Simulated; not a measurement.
# InPF: the cost of one run

Method: DFT PBE+D3(BJ), scalar-relativistic, plane waves, PAW.

6 further runs of the same task are left out: 1 that didn't finish, 5 set aside as unsound or not needed.

**1. The starting structure**

Symmetry: P3m1, No. 156, trigonal system. The conventional cell has a = 4.203 Å, b = 4.203 Å, c = 17.604 Å, α = 90.00°, β = 90.00°, γ = 120.00°. In (site symmetry 3m) is surrounded by 3 P at 2.48 Å and 1 F at 2.80 Å. P (site symmetry 3m) has 3 In at 2.48 Å as nearest neighbours. F (site symmetry 3m) is surrounded by 1 In at 2.80 Å.

Structure file:

```
CELL_PARAMETERS angstrom
4.20279 0.00000 0.00000
-2.10139 3.63972 0.00000
0.00000 0.00000 17.60424
ATOMIC_POSITIONS crystal
In 0.33333 0.66667 0.25586
P 0.66667 0.33333 0.22722
F 0.33333 0.66667 0.41491
```

This is the geometry of the first run shown, built on a cell relaxed beforehand with the same method.

**2. What is varied**

Atoms count from 1 in the order of the input.

F is moved over the surface cell at a fixed height above a rigid substrate; the origin of the map has the adsorbate above In1; the height is held at 2.80 Å.

The axes are (1) position of F3 along the first surface vector, from above In1: 9 values from 0.000 to 0.889, periodic; (2) position of F3 along the second surface vector, from above In1: 9 values from 0.000 to 0.889, periodic.

Nothing else is relaxed. Points are written as (first, second).

The two vectors of the plane (Å): (4.203, 0.000, 0.000); (-2.101, 3.640, 0.000).

**3. Point (0/9, 0/9) of the map's two axes**

The cell repeats along c, and a dipole correction in the vacuum removes the field between the copies.

File input.yaml:

```yaml
crystal:
  lattice:
    - [4.2027850595, 0.0, 0.0]
    - [-2.1013925297, 3.6397186282, 0.0]
    - [0.0, 0.0, 17.6042367969]
  atoms:
    - { symbol: In, position: [0.3333333333, 0.6666666667, 0.2558609526] }
    - { symbol: P, position: [0.6666666667, 0.3333333333, 0.2272180297] }
    - { symbol: F, position: [0.3333333333, 0.6666666667, 0.4149135734], spin: 1.0 }
basis:
  ecutwfc: 420
kpoints:
  mp_grid: { grid: [9, 9, 1] }
hamiltonian:
  xc: pbe
  pseudopotentials: { kind: paw, paw: { folder: soft_1 } }
  dispersion: d3bj
scf:
  occupations: { method: gaussian, width: 0.05 }
output:
  forces: true
  eigenvalues: true
  populations: true
magnetization:
  spin_polarized: true
efield:
  axis: 3
  dipole_correction: true
  ramp_width: 0.04
```

Run with:

```
> dft run input.yaml --threads 1 --pin off --max-ram 3072MiB --backend cpu --events-out ev --progress --plain --runs-dir out
```

Q: Estimate wall time and peak memory on 1 thread of Arm Neoverse V1, shared host.

About 27 s, with a peak of 0.45 GiB.
